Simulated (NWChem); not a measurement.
Molecule: pyrazole (C₃H₄N₂); SMILES c1cn[nH]c1

Computed with NWChem. Pople sets run with spherical d functions. Level B3LYP/6-31G*: optimisations from one semi-empirical or force-field start; each run changes one setting, and all end within 0.3 mHa of each other.

| setting | optimisation steps |
|---|---|
| redundant internal coordinates, default thresholds | 4 |
| Cartesian coordinates | 4 |
| tight thresholds | 7 |
| symmetry off | 4 |
